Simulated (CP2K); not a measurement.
# C3H3BN2 (SMILES CB(C#N)C#N): PBE/TZV2P-MOLOPT-PBE-GTH (core potential)

Aim: the energy change on altering one bond length of C3H3BN2 at PBE/TZV2P-MOLOPT-PBE-GTH (core potential), from 2 runs. 

The calculation is run with CP2K 2026.2.

## (1) Starting point

The species is C3H3BN2 (9 atoms), meant as a singlet with charge 0. As SMILES, `CB(C#N)C#N`. The shape is that of a PBE0-D4/def2-TZVP optimisation.

Bond lengths: C1–B2 1.544 Å, B2–C3 1.532 Å, C3–N4 1.152 Å, B2–C5 1.532 Å, C5–N6 1.152 Å, C1–H7 1.102 Å, C1–H8 1.090 Å, C1–H9 1.090 Å. Some angles: C1–B2–C3 121.5°, C1–B2–C5 121.5°, C3–B2–C5 116.9°, B2–C3–N4 178.2°, B2–C5–N6 178.3°, B2–C1–H7 105.6°, B2–C1–H8 113.4°, B2–C1–H9 113.5°, H7–C1–H8 106.3°, H7–C1–H9 106.4°.

## (2) A single-point energy at PBE/TZV2P-MOLOPT-PBE-GTH (core potential)

job.inp

```
&GLOBAL
   PROJECT_NAME job
   RUN_TYPE ENERGY
   PRINT_LEVEL MEDIUM
&END GLOBAL
&FORCE_EVAL
   METHOD Quickstep
   &DFT
      BASIS_SET_FILE_NAME BASIS_MOLOPT_UZH
      POTENTIAL_FILE_NAME POTENTIAL_UZH
      &QS
         METHOD GPW
         EPS_DEFAULT 1.0E-10
      &END QS
      # plane-wave cutoff in Ry
      &MGRID
         CUTOFF 400
         REL_CUTOFF 50
         NGRIDS 4
      &END MGRID
      # isolated system
      &POISSON
         PERIODIC NONE
         POISSON_SOLVER MULTIPOLE
      &END POISSON
      # SCF settings
      &SCF
         SCF_GUESS ATOMIC
         EPS_SCF 1.0E-06
         MAX_SCF 50
         &OT
            MINIMIZER DIIS
            PRECONDITIONER FULL_ALL
         &END OT
         &OUTER_SCF
            EPS_SCF 1.0E-06
            MAX_SCF 5
         &END OUTER_SCF
      &END SCF
      &XC
         &XC_FUNCTIONAL PBE
         &END XC_FUNCTIONAL
      &END XC
      &PRINT
         &MOMENTS
            PERIODIC F
            REFERENCE COM
            MAX_MOMENT 1
         &END MOMENTS
         &MO_CUBES
            NLUMO 5
            NHOMO -1
            WRITE_CUBE F
         &END MO_CUBES
         &HIRSHFELD OFF
         &END HIRSHFELD
      &END PRINT
   &END DFT
   # structure
   &SUBSYS
      # box in angstrom
      &CELL
         ABC 9.8 11.3 11.1
         PERIODIC NONE
      &END CELL
      &COORD
         C     -0.394000    -0.580900     0.985200
         B      0.161500     0.158400    -0.251000
         C      0.828000    -0.599000    -1.404100
         N      1.327400    -1.198500    -2.252300
         C      0.022200     1.676300    -0.406500
         N     -0.094800     2.819700    -0.490600
         H     -1.433900    -0.843700     0.730200
         H      0.116700    -1.521300     1.194100
         H     -0.444700     0.042800     1.878000
      &END COORD
      &TOPOLOGY
         &CENTER_COORDINATES
         &END CENTER_COORDINATES
      &END TOPOLOGY
      &KIND C
         BASIS_SET TZV2P-MOLOPT-PBE-GTH-q4
         POTENTIAL GTH-PBE-q4
      &END KIND
      &KIND B
         BASIS_SET TZV2P-MOLOPT-PBE-GTH-q3
         POTENTIAL GTH-PBE-q3
      &END KIND
      &KIND N
         BASIS_SET TZV2P-MOLOPT-PBE-GTH-q5
         POTENTIAL GTH-PBE-q5
      &END KIND
      &KIND H
         BASIS_SET TZV2P-MOLOPT-PBE-GTH-q1
         POTENTIAL GTH-PBE-q1
      &END KIND
   &END SUBSYS
&END FORCE_EVAL
```

Run with:

```bash
$ OMP_NUM_THREADS=1 cp2k.psmp job.inp > job.out
```

What it wrote:

```text
CP2K| version string:                                       CP2K version 2026.2
[...]
 GLOBAL| Method name                                                        CP2K
[...]
 GLOBAL| Run type                                                         ENERGY
[...]
 DFT| Spin restricted Kohn-Sham (RKS) calculation                            RKS
 DFT| Multiplicity                                                             1
[...]
 DFT| Charge                                                                   0
[...]
 FUNCTIONAL| PBE:
 QS| Method:                                                                 GPW
[...]
 QS| Density cutoff [a.u.]:                                                200.0
[...]
 QS| Relative density cutoff [a.u.]:                                        25.0
[...]
                             - Atoms:                                          9
[...]
                             - Spherical basis functions:                    216
[...]
 Number of electrons:                                                         28
[...]
     1 OT DIIS     0.15E+00    1.4     0.10624048       -38.6548030761 -3.87E+01
[...]
    33 OT DIIS     0.15E+00    1.4     0.00000062       -41.5206408491 -9.50E-11
  *** SCF run converged in    33 steps ***
[...]
  Overlap energy of the core charge distribution:               0.00001689830581
  Self energy of the core charge distribution:                -99.96348526363921
  Core Hamiltonian energy:                                     30.22659969665092
  Hartree energy:                                              40.42610917068396
  Exchange-correlation energy:                                -12.20988135106091
  Total energy:                                               -41.52064084905943
[...]
                     Mulliken Population Analysis
 #  Atom  Element  Kind  Atomic population                           Net charge
       1     C        1          3.943821                              0.056179
       2     B        2          2.457914                              0.542086
       3     C        1          3.620408                              0.379592
       4     N        3          5.646691                             -0.646691
       5     C        1          3.619583                              0.380417
       6     N        3          5.647152                             -0.647152
       7     H        4          1.012161                             -0.012161
       8     H        4          1.026318                             -0.026318
       9     H        4          1.025951                             -0.025951
 # Total charge                             28.000000                 -0.000000
[...]
  Dipole moment [Debye]
    X= -0.1372636E+01 Y= -0.1772077E+01 Z=  0.2913324E+01  Total=      3.6758460
[...]
 WARNING : did not converge in ot_eigensolver
 number of iterations          299  exceeded maximum
 current gradient / target gradient   1.7284705760720702E-004  /    1.0000000000000001E-005
[...]
 HOMO - LUMO gap [eV] :    4.203827
 ENERGY| Total FORCE_EVAL ( QS ) energy [hartree]            -41.520640849059426
[...]
```

Wall time 53 s (1 thread of Arm Neoverse V2, shared host); peak memory 0.89 GiB.

## (3) The distorted shape at the same level

molecule.xyz

```xyz
9

C     -0.649357    -0.110688     0.880747
B     -0.093857     0.628612    -0.355453
C      0.572643    -0.128788    -1.508553
N      1.072043    -0.728288    -2.356753
C     -0.233157     2.146512    -0.510953
N     -0.350157     3.289912    -0.595053
H     -1.689257    -0.373488     0.625747
H      0.116700    -1.521300     1.194100
H     -0.700057     0.513012     1.773547
```

mol.inp

```
&GLOBAL
    PROJECT mol
    RUN_TYPE ENERGY
    PRINT_LEVEL MEDIUM
&END
&FORCE_EVAL
    METHOD Quickstep
    &DFT
        BASIS_SET_FILE_NAME BASIS_MOLOPT_UZH
        POTENTIAL_FILE_NAME POTENTIAL_UZH
        CHARGE 0
        MULTIPLICITY 1
        # Quickstep
        &QS
            METHOD GPW
            EPS_DEFAULT 1.0E-10
        &END
        # plane-wave cutoff in Ry
        &MGRID
            CUTOFF 400
            REL_CUTOFF 50
            NGRIDS 4
        &END
        # cluster boundary conditions
        &POISSON
            PERIODIC NONE
            POISSON_SOLVER MULTIPOLE
        &END
        # SCF settings
        &SCF
            SCF_GUESS ATOMIC
            EPS_SCF 1.0E-06
            MAX_SCF 30
            &OT ON
                MINIMIZER CG
                PRECONDITIONER FULL_SINGLE_INVERSE
            &END
            &OUTER_SCF
                EPS_SCF 1.0E-06
                MAX_SCF 8
            &END
        &END
        # exchange and correlation
        &XC
            &XC_FUNCTIONAL PBE
            &END
        &END
        &PRINT
            &MOMENTS
                PERIODIC F
                REFERENCE COM
                MAX_MOMENT 1
            &END
            &MO_CUBES
                NLUMO 5
                NHOMO -1
                WRITE_CUBE F
            &END
            &HIRSHFELD OFF
            &END
        &END
    &END
    # structure
    &SUBSYS
        &CELL
            ABC [angstrom] 9.8 11.8 11.1
            PERIODIC NONE
        &END
        &TOPOLOGY
            COORD_FILE_NAME molecule.xyz
            COORD_FILE_FORMAT XYZ
            &CENTER_COORDINATES
            &END
        &END
        &KIND C
            BASIS_SET TZV2P-MOLOPT-PBE-GTH-q4
            POTENTIAL GTH-PBE-q4
        &END
        &KIND B
            BASIS_SET TZV2P-MOLOPT-PBE-GTH-q3
            POTENTIAL GTH-PBE-q3
        &END
        &KIND N
            BASIS_SET TZV2P-MOLOPT-PBE-GTH-q5
            POTENTIAL GTH-PBE-q5
        &END
        &KIND H
            BASIS_SET TZV2P-MOLOPT-PBE-GTH-q1
            POTENTIAL GTH-PBE-q1
        &END
    &END
&END
```

Run with:

```bash
$ OMP_NUM_THREADS=1 cp2k.psmp mol.inp > mol.out
```

What it wrote, cut to the lines that bear on the results:

```text
CP2K| version string:                                       CP2K version 2026.2
[...]
 GLOBAL| Method name                                                        CP2K
[...]
 GLOBAL| Run type                                                         ENERGY
[...]
 DFT| Spin restricted Kohn-Sham (RKS) calculation                            RKS
 DFT| Multiplicity                                                             1
[...]
 DFT| Charge                                                                   0
[...]
 FUNCTIONAL| PBE:
 QS| Method:                                                                 GPW
[...]
 QS| Density cutoff [a.u.]:                                                200.0
[...]
 QS| Relative density cutoff [a.u.]:                                        25.0
[...]
                             - Atoms:                                          9
[...]
                             - Spherical basis functions:                    216
[...]
 Number of electrons:                                                         28
[...]
     1 OT CG       0.80E-01    1.5     0.08397701       -38.7455920553 -3.87E+01
[...]
     4 OT CG       0.11E+00    1.6     0.00000043       -41.4491641295 -2.50E-10
  *** SCF run converged in     4 steps ***
[...]
  Overlap energy of the core charge distribution:               0.00001657951848
  Self energy of the core charge distribution:                -99.96348526363921
  Core Hamiltonian energy:                                     29.91583392026756
  Hartree energy:                                              40.67982663148921
  Exchange-correlation energy:                                -12.08135599715081
  Total energy:                                               -41.44916412951476
[...]
                     Mulliken Population Analysis
 #  Atom  Element  Kind  Atomic population                           Net charge
       1     C        1          3.978498                              0.021502
       2     B        2          2.576695                              0.423305
       3     C        1          3.610578                              0.389422
       4     N        3          5.641007                             -0.641007
[...]
  Dipole moment [Debye]
    X= -0.1459870E+01 Y= -0.1564643E+01 Z=  0.2869186E+01  Total=      3.5793233
[...]
 HOMO - LUMO gap [eV] :    4.030088
 ENERGY| Total FORCE_EVAL ( QS ) energy [hartree]            -41.449164129514763
[...]
```

Run time: 83 s. Hardware: 1 thread of Arm Neoverse V2, shared host; peak memory 0.93 GiB.

## (4) What came out

At PBE/TZV2P-MOLOPT-PBE-GTH (core potential):

| quantity | value |
| --- | --- |
| first shape: total energy | -41.52064 Eh |
| first shape: dipole moment | 3.68 D |
| first shape: HOMO energy | -8.78 eV |
| first shape: LUMO energy | -4.58 eV |
| first shape: HOMO–LUMO gap | 4.20 eV |
| distorted shape: total energy | -41.44916 Eh |
| distorted shape: dipole moment | 3.58 D |
| distorted shape: HOMO energy | -8.69 eV |
| distorted shape: LUMO energy | -4.66 eV |
| distorted shape: HOMO–LUMO gap | 4.03 eV |
| energy change with the C1–H8 bond stretched from 1.090 to 1.635 Å | 1.945 eV |

With the C1–H8 bond stretched from 1.090 to 1.635 Å the energy rises by 1.94 eV (45 kcal/mol). The first shape isn't relaxed at this level, so the change isn't measured from a minimum.
